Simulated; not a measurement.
# BiTe (rocksalt): bands and what follows from them

Aim: the bands of BiTe (rocksalt) near the Fermi level, with what follows from them: the Fermi surface and transport coefficients.

Program: an electronic-structure code. Level of theory: DFT PBEsol, scalar-relativistic, plane waves, PAW. These are calculated values, not measurements.

2 further runs of the same task are left out: 2 set aside as unsound or not needed.

## (1) Starting point

The structure is cubic, space group Fm-3m (No. 225). The conventional cell has a = 6.470 Å, b = 6.470 Å, c = 6.470 Å, α = 90.00°, β = 90.00°, γ = 90.00°. Bi (site symmetry m-3m) is surrounded by 6 Te at 3.23 Å. Around Te (site symmetry m-3m) lie 6 Bi at 3.23 Å.

Coordinates:

```
CELL_PARAMETERS angstrom
0.00000 3.23500 3.23500
3.23500 0.00000 3.23500
3.23500 3.23500 0.00000
ATOMIC_POSITIONS crystal
Bi 0.50000 0.50000 0.50000
Te 0.00000 0.00000 0.00000
```

The cell is the measured one, not relaxed. At PBEsol, an earlier run found -1.66 GPa for this cell of 33.855 Å³/atom (10×10×10 mesh), no gap.

## (2) Bands on a fine mesh, Fermi surface

Contents of input.yaml:

```yaml
crystal:
  lattice:
    - [0.0, 3.2349999084, 3.2349999084]
    - [3.2349999084, 0.0, 3.2349999084]
    - [3.2349999084, 3.2349999084, 0.0]
  atoms:
    - { symbol: Bi, position: [0.5, 0.5, 0.5] }
    - { symbol: Te, position: [0.0, 0.0, 0.0] }
basis:
  ecutwfc: 420
  ecutrho_ratio: 4
kpoints:
  mp_grid: { grid: [10, 10, 10] }
hamiltonian:
  xc: pbesol
scf:
  occupations: { method: gaussian, width: 0.05 }
output:
  forces: true
  stress: true
  eigenvalues: true
  eigenstates:
    nscf_kmesh: { grid: [16, 16, 16] }
    de_dk: true
    e_range: [-2.5, 2.5]
  write_density: true
  write_potential: true
  elf: true
  volumetric_format: npy
```

Command:

```console
> dft run input.yaml --threads 4 --pin off --max-ram 9216MiB --backend cpu --events-out ev --progress --plain --runs-dir out
```

The program printed:

```text
Warning: RAYON_NUM_THREADS=4 ignored (pool sized by the plan → 4); use --threads N
Engine: dft, x86_64-unknown-linux-gnu
Pseudopotentials: kind: paw
Pseudopotential: Bi, paw, valence charge 15, recommended cutoff 420 eV (normal), Bi.paw
Pseudopotential: Te, paw, valence charge 16, recommended cutoff 420 eV (normal), Te.paw
Functional definition: PBEsol
  exchange = pbesol_x
  correlation = pbesol_c
Crystal: 2 atoms, lattice volume = 67.710 Å³
Basis set: ecut = 420 eV, 1363 PW (Γ), exchange–correlation on 64×64×64 points (8 copies of the dense FFT grid, shifted against one another)
Bands: 20, of which v1, the nominal top of the filled ones, is band 16 counted from 1 (15 counted from 0)
Symmetry: 48 space group operations
Space group: Fm-3m (ITA 225), of the structure as read, at distance tolerance 4.1e-5 Å
k-points: 47 of 1000
Non-local potential: Bi, projectors of the file, l = 0: 2, l = 1: 2, l = 2: 2, l = 3: 2
Non-local potential: Te, projectors of the file, l = 0: 2, l = 1: 2, l = 2: 2, l = 3: 2
PAW form: soft (Blöchl's): semilocal exchange-correlation on the pseudo side does not see the compensation charge
PAW frozen core: Bi, regenerated for the run's functional, and the local potential with it (the file was generated under x = pbe(κ = 0.804, μ = 0.2195149727645171), c = pbe(β = 0.06672455060314922))
PAW frozen core: Te, regenerated for the run's functional, and the local potential with it (the file was generated under x = pbe(κ = 0.804, μ = 0.2195149727645171), c = pbe(β = 0.06672455060314922))
PAW one-centre angular grid: Bi, 590 points (default); XC on 64 Gauss nodes
PAW one-centre angular grid: Te, 590 points (default); XC on 64 Gauss nodes
Initial density: superposition of atomic densities (neutral atoms: chi_scale 0, normalization atom), corrected by the library's trained network
Initial wavefunctions: pseudopotential atomic-orbital guess
Functional: x = pbesol(κ = 0.804, μ = 0.12345679012345678), c = pbesol(β = 0.046)
SCF iter   1: F=—  HF=-19143.661035 eV  |F-HF|=—  |Δ(HF+E_count)|=         —  Δρ=1.96e-3  dr2=4.12e-3  ethr=1.77e-3  ⟨swp⟩=6.4  Hψ=4882  notcnv=0
preconditioner: auto → LDOS  [metal: Δε(μ)=0.027 eV  Ē_g=9.443 eV  σ=0.050 eV  W_gap=0.28  n_scr=14 (ndim 8)  ℏωp=15.0 eV  f_vac=0.012  D(μ)=1.98/eV (n_scr^D=14)  β→1.0]
SCF iter   2: F=—  HF=-19143.658129 eV  |F-HF|=—  |Δ(HF+E_count)|=   2.91e-3  Δρ=4.09e-4  dr2=1.34e-4  ethr=1.33e-5  ⟨swp⟩=2.4  Hψ=1999  notcnv=0  defer=9
preconditioner: auto → Kerker (q_TF=auto, 2.395 Å⁻¹)  [metal: Δε(μ)=0.022 eV  Ē_g=9.449 eV  σ=0.050 eV  W_gap=0.23  n_scr=14 (ndim 8)  ℏωp=15.0 eV  f_vac=0.008  D(μ)=1.92/eV (n_scr^D=14)  β→0.5]
SCF iter   3: F=—  HF=-19143.658102 eV  |F-HF|=—  |Δ(HF+E_count)|=   2.69e-5  Δρ=1.44e-4  dr2=2.08e-5  ethr=4.32e-7  ⟨swp⟩=2.4  Hψ=1568  notcnv=0  defer=9
SCF iter   4: F=—  HF=-19143.658101 eV  |F-HF|=—  |Δ(HF+E_count)|=   9.96e-7  Δρ=3.30e-5  dr2=6.98e-7  ethr=6.70e-8  ⟨swp⟩=2.1  Hψ=1141  notcnv=0  defer=9
SCF iter   5: F=—  HF=-19143.658102 eV  |F-HF|=—  |Δ(HF+E_count)|=   1.04e-6  Δρ=1.13e-5  dr2=7.27e-8  ethr=2.25e-9  ⟨swp⟩=2.2  Hψ=1481  notcnv=0  defer=9
SCF iter   6: F=—  HF=-19143.658102 eV  |F-HF|=—  |Δ(HF+E_count)|=   1.28e-8  Δρ=3.02e-6  dr2=1.01e-8  ethr=2.35e-10  ⟨swp⟩=2.0  Hψ=1407  notcnv=0  defer=9
SCF iter   7: F=—  HF=-19143.658102 eV  |F-HF|=—  |Δ(HF+E_count)|=   6.99e-9  Δρ=1.16e-6  dr2=1.49e-9  ethr=3.25e-11  ⟨swp⟩=2.1  Hψ=1135  notcnv=0  defer=9
SCF iter   8: F=—  HF=-19143.658102 eV  |F-HF|=—  |Δ(HF+E_count)|=  8.19e-10  Δρ=3.70e-7  dr2=1.25e-10  ethr=4.81e-12  ⟨swp⟩=2.6  Hψ=1452  notcnv=0  defer=9
SCF iter   9: F=-19143.658102 eV  HF=-19143.658102 eV  |F-HF|=0.00e0  |Δ(HF+E_count)|=  2.91e-11  Δρ=5.31e-8  dr2=1.48e-12  ethr=1.00e-12  ⟨swp⟩=7.1  Hψ=5575  notcnv=0
SCF 1 converged in 9 iterations: F = -19143.658102 eV  dr2 = 1.48e-12
NSCF: frozen V_eff on 145 k-points
SCF converged after 9 iterations
Free energy (F): -19143.658102 eV
Harris-Foulkes:  -19143.658102 eV  (|F-HF|=0.00e0)
Internal energy: -19143.655712 eV  (E = F + TS)
E sigma→0 (E₀):  -19143.656907 eV
Entropy (-TS):   -0.002390 eV (-1.195 meV/atom)
Fermi energy:    9.630782 eV
--- Per-component energies (eV) ---
  E_band       = -367.492797
  E_kinetic    = 482.183881
  E_local      = -2765.400443  (includes V_loc(G=0)·N_el)
  E_nonlocal   = 254.290564
  E_hartree    = 1288.239786
  E_xc         = -273.493832
  E_vxc        = -248.027183  (∫ρ·V_xc dr)
  E_paw        = -15093.783781  (= ΣΔE_a)
  E_vpaw       = -667.018560  (= ΣTr[D̂ρ^β])
  E_aug_tail   = -0.000643  (compensation charges beyond the density's cutoff)
  E_ewald      = -3036.155812
  E_core_change = 0.464567  (= ΣΔE_core)
  E_smearing   = -0.002390  (= −TS)
  E_closure    = 0.000000  (closes the sum)
  Σ components = -19143.658102   (vs F -19143.658102, Δ=0.00e0)
--- Forces (eV/Å), atoms counted from 1 ---
  atom   1  Bi     0.00000000     0.00000000     0.00000000
  atom   2  Te    -0.00000000     0.00000000    -0.00000000
  max |Σ_I F_I| component: 1.91e-28 eV/Å
--- Stress (GPa, compression-positive) ---
       -1.659093       0.000000      -0.000000
        0.000000      -1.659093      -0.000000
       -0.000000       0.000000      -1.659093
  P = ⅓ Tr σ = -1.6591 GPa (-16.591 kbar)
--- Band table (eV; the first three rows and the last of 47) ---
  k-point 0: bands = ["-27.5356", "-27.5356", "-27.5337", "-27.5337", "-27.5337", "-13.4177", "-13.4177", "-13.4127", "-13.4127", "-13.4127", "-3.8720", "1.5203", "7.1281", "7.1281", "7.1281", "11.8076", "11.8076", "11.8076", "14.3160", "14.3160"]
  k-point 1: bands = ["-27.5355", "-27.5355", "-27.5337", "-27.5337", "-27.5337", "-13.4180", "-13.4180", "-13.4125", "-13.4121", "-13.4121", "-3.7826", "1.2969", "7.1569", "7.1569", "7.2180", "11.3675", "11.4540", "11.4540", "14.1679", "14.4977"]
  k-point 2: bands = ["-27.5355", "-27.5355", "-27.5336", "-27.5336", "-27.5336", "-13.4193", "-13.4193", "-13.4120", "-13.4105", "-13.4105", "-3.5166", "0.7097", "7.2488", "7.2488", "7.4253", "10.5252", "10.7053", "10.7053", "14.2211", "15.0210"]
  k-point 46: bands = ["-27.5357", "-27.5352", "-27.5336", "-27.5332", "-27.5329", "-13.4285", "-13.4173", "-13.4115", "-13.4072", "-13.4022", "-1.6893", "-1.0607", "4.4458", "4.9373", "7.5910", "9.9863", "13.1944", "13.9048", "14.0969", "15.6314"]
--- Fermi surface from the table of eigenstates, both spin states counted (twice the sheets' area in a run without spin) ---
  How far the three rows differ hints at the mesh's error and does not bound it.
  reading                E - E_F (eV)   area (Å⁻²)  resistivity times mean free path along x, y, z (Ω·m²), under one mean free path over the surface
  by tetrahedra                0.0475       45.065  6.7838e-16  6.7838e-16  6.7838e-16
  by the states' slopes  not read: the table lacks a row of a band that the level cuts (widen output.eigenstates.e_range, raise output.eigenstates.top_band)
  on every second point        0.1673       44.598  6.8549e-16  6.8549e-16  6.8549e-16
```

Run time: 7.1 s. Hardware: 4 threads of Intel Xeon at 2.50GHz (Skylake/Cascade Lake), shared host; peak memory 0.45 GiB.

This gives: volume 33.855 Å³/atom, pressure -1.66 GPa, metallic.

Bands that cross the Fermi level on the 16×16×16 mesh (edges cut at 2.5 eV from it):

| spin | band | lowest (eV) | highest (eV) |
| --- | --- | --- | --- |
| both | 16 | -0.83 | 2.47 |
| both | 17 | -0.60 | 2.49 |
| both | 18 | -0.60 | 2.50 |

Axes a, b and c in the maps are those of this run's conventional cell (a, b, c = 6.470, 6.470, 6.470 Å).

Density in a lattice plane of the grid's cell (edges 6.47 and 6.47 Å, at 0.000 of the third edge), which holds Bi and Te.

Values in e/Å³, 12 rows by 12 columns:
```
 5.61  1.71  0.35  0.16  0.35  2.10  4.45  2.09  0.35  0.16  0.36  1.72
 0.51  0.35  0.15  0.08  0.13  0.35  0.55  0.35  0.13  0.08  0.15  0.36
 0.21  0.16  0.08  0.05  0.08  0.16  0.21  0.16  0.08  0.05  0.08  0.16
 0.55  0.35  0.13  0.08  0.15  0.35  0.51  0.36  0.15  0.08  0.13  0.35
 4.45  2.10  0.35  0.16  0.35  1.71  5.61  1.72  0.36  0.16  0.35  2.09
 8.15  4.45  0.55  0.21  0.51  5.61 17.53  5.61  0.51  0.21  0.55  4.45
 4.45  2.09  0.35  0.16  0.36  1.72  5.61  1.71  0.35  0.16  0.35  2.10
 0.55  0.35  0.13  0.08  0.15  0.36  0.51  0.35  0.15  0.08  0.13  0.35
 0.21  0.16  0.08  0.05  0.08  0.16  0.21  0.16  0.08  0.05  0.08  0.16
 0.51  0.36  0.15  0.08  0.13  0.35  0.55  0.35  0.13  0.08  0.15  0.35
 5.61  1.72  0.36  0.16  0.35  2.09  4.45  2.10  0.35  0.16  0.35  1.71
17.53  5.61  0.51  0.21  0.55  4.45  8.15  4.45  0.55  0.21  0.51  5.61
```
Columns run along the first of these edges and rows up along the second, over one cell in 12 and 12 even steps from the bottom left corner. Atoms in the plane (fractional): Bi at (0.00, 0.50), Bi at (0.50, 0.00), Te at (0.00, 0.00), Te at (0.50, 0.50).

ELF in the same plane.

Values, 12 rows by 12 columns:
```
0.18 0.41 0.59 0.34 0.39 0.41 0.23 0.41 0.39 0.34 0.59 0.41
0.57 0.59 0.47 0.17 0.28 0.39 0.41 0.39 0.29 0.17 0.47 0.59
0.41 0.34 0.17 0.07 0.17 0.34 0.41 0.34 0.17 0.08 0.17 0.34
0.41 0.39 0.28 0.17 0.47 0.59 0.57 0.59 0.47 0.17 0.29 0.39
0.23 0.41 0.39 0.34 0.59 0.41 0.18 0.41 0.59 0.34 0.39 0.41
0.39 0.23 0.41 0.41 0.57 0.18 0.37 0.18 0.57 0.41 0.41 0.23
0.23 0.41 0.39 0.34 0.59 0.41 0.18 0.41 0.59 0.34 0.39 0.41
0.41 0.39 0.29 0.17 0.47 0.59 0.57 0.59 0.47 0.17 0.28 0.39
0.41 0.34 0.17 0.08 0.17 0.34 0.41 0.34 0.17 0.07 0.17 0.34
0.57 0.59 0.47 0.17 0.29 0.39 0.41 0.39 0.28 0.17 0.47 0.59
0.18 0.41 0.59 0.34 0.39 0.41 0.23 0.41 0.39 0.34 0.59 0.41
0.37 0.18 0.57 0.41 0.41 0.23 0.39 0.23 0.41 0.41 0.57 0.18
```
Columns run along the first of these edges and rows up along the second, over one cell in 12 and 12 even steps from the bottom left corner. Atoms in the plane (fractional): Bi at (0.00, 0.50), Bi at (0.50, 0.00), Te at (0.00, 0.00), Te at (0.50, 0.50).

Both are smooth fields of the valence electrons: close to the nuclei they are not physical.

Outside the cores ELF peaks at 0.62 on the Te–Bi line, 1.2 Å from Te; 0.61 beside Te, off the lines to its neighbours, 1.3 Å from Te.

## (3) States of the whole zone by energy, transport at constant relaxation time

input.yaml: that of step 2 with these lines changed.

```diff
@@ -21,9 +21,2 @@
   eigenvalues: true
-  eigenstates:
-    nscf_kmesh: { grid: [16, 16, 16] }
-    de_dk: true
-    e_range: [-2.5, 2.5]
-  write_density: true
-  write_potential: true
-  elf: true
-  volumetric_format: npy
+  states_by_energy: { minimum_broadening: 0.025 }
```

Command:

```console
> dft run input.yaml --threads 4 --pin off --max-ram 9216MiB --backend cpu --events-out ev --progress --plain --runs-dir out
```

The program printed (excerpt; [...] marks lines left out):

```text
Warning: RAYON_NUM_THREADS=4 ignored (pool sized by the plan → 4); use --threads N
[...]
[... 4 set-up lines as earlier in the session ...]
[...]
Crystal: 2 atoms, lattice volume = 67.710 Å³
Basis set: ecut = 420 eV, 1363 PW (Γ), exchange–correlation on 64×64×64 points (8 copies of the dense FFT grid, shifted against one another)
Bands: 20, of which v1, the nominal top of the filled ones, is band 16 counted from 1 (15 counted from 0)
[... 2 set-up lines as earlier in the session ...]
k-points: 47 of 1000
[...]
SCF iter   1: F=—  HF=-19143.661035 eV  |F-HF|=—  |Δ(HF+E_count)|=         —  Δρ=1.96e-3  dr2=4.12e-3  ethr=1.77e-3  ⟨swp⟩=6.4  Hψ=4882  notcnv=0
[...]
SCF iter   6: F=-19143.658102 eV  HF=-19143.658102 eV  |F-HF|=6.01e-9  |Δ(HF+E_count)|=   1.23e-8  Δρ=3.02e-6  dr2=1.01e-8  ethr=2.34e-10  ⟨swp⟩=5.3  Hψ=4578  notcnv=0
[...]
NSCF: frozen V_eff on 8 k-points
SCF converged after 6 iterations
Free energy (F): -19143.658102 eV
[...]
E sigma→0 (E₀):  -19143.656907 eV
Entropy (-TS):   -0.002390 eV (-1.195 meV/atom)
Fermi energy:    9.630815 eV
[...]
--- Forces (eV/Å), atoms counted from 1 ---
  atom   1  Bi     0.00000000    -0.00000000     0.00000000
  atom   2  Te    -0.00000000     0.00000000    -0.00000000
[...]
--- Stress (GPa, compression-positive) ---
       -1.659114       0.000000       0.000000
       -0.000000      -1.659114       0.000000
       -0.000000       0.000000      -1.659114
  P = ⅓ Tr σ = -1.6591 GPa (-16.591 kbar)
--- Band table (eV; the first three rows and the last of 47) ---
  k-point 0: bands = ["-27.5355", "-27.5355", "-27.5336", "-27.5336", "-27.5336", "-13.4176", "-13.4176", "-13.4126", "-13.4126", "-13.4126", "-3.8720", "1.5203", "7.1281", "7.1281", "7.1281", "11.8076", "11.8076", "11.8076", "14.3160", "14.3160"]
[...]
```

Wall time 3.7 min (4 threads of Intel Xeon at 2.50GHz (Skylake/Cascade Lake), shared host); peak memory 1.3 GiB.

This gives: volume 33.855 Å³/atom, pressure -1.66 GPa, no gap.

A script then sums the file of states by energy over Fermi windows, for rigid-band transport at a constant relaxation time τ. Negative carriers are holes, and the chemical potential counts from the run's Fermi level:

| T (K) | electrons added (10¹⁹ cm⁻³) | chemical potential (eV) | σ/τ xx (10²⁰/Ω m s) | Seebeck xx (μV/K) | Lorenz xx (10⁻⁸ V²/K²) |
| --- | --- | --- | --- | --- | --- |
| 300 | 0 | 0.014 | 19.6 | -4 | 2.42 |
| 300 | 1 | 0.014 | 19.6 | -4 | 2.42 |
| 300 | -1 | 0.013 | 19.6 | -4 | 2.42 |
| 300 | 10 | 0.019 | 19.7 | -4 | 2.42 |
| 300 | -10 | 0.009 | 19.6 | -4 | 2.42 |
| 300 | 100 | 0.063 | 20.1 | -4 | 2.43 |
| 300 | -100 | -0.034 | 19 | -5 | 2.42 |
| 600 | 0 | 0.016 | 19.5 | -10 | 2.35 |
| 600 | 1 | 0.017 | 19.5 | -10 | 2.35 |
| 600 | -1 | 0.016 | 19.5 | -10 | 2.35 |
| 600 | 10 | 0.021 | 19.6 | -9 | 2.35 |
| 600 | -10 | 0.012 | 19.4 | -10 | 2.35 |
| 600 | 100 | 0.065 | 20 | -8 | 2.37 |
| 600 | -100 | -0.031 | 18.9 | -12 | 2.32 |
| 900 | 0 | 0.020 | 19.3 | -16 | 2.23 |
| 900 | 1 | 0.021 | 19.3 | -16 | 2.23 |
| 900 | -1 | 0.020 | 19.3 | -16 | 2.23 |
| 900 | 10 | 0.025 | 19.4 | -16 | 2.23 |
| 900 | -10 | 0.016 | 19.2 | -16 | 2.22 |
| 900 | 100 | 0.068 | 19.9 | -13 | 2.27 |
| 900 | -100 | -0.026 | 18.6 | -19 | 2.18 |

## (4) Results

| quantity | value |
| --- | --- |
| Fermi-surface area, spins summed | 45.07 Å⁻² |
| resistivity × mean free path, xx and zz | 0.68, 0.68 × 10⁻¹⁵ Ω m² |
| largest S²σ/τ along x | at 900 K with 100 × 10¹⁹ cm⁻³ holes, S = -19 μV/K |

On the fine mesh the Fermi surface has sheets from 3 bands. Among the cases computed, S²σ/τ along x is largest at 900 K for hole doping of 100 × 10¹⁹ cm⁻³. That is the edge of the range tried, not a located peak. Spin–orbit coupling is left out, though the cell holds Bi; in elements this heavy it can shift levels and gaps by tenths of an eV. Spin polarisation wasn't allowed in this run.
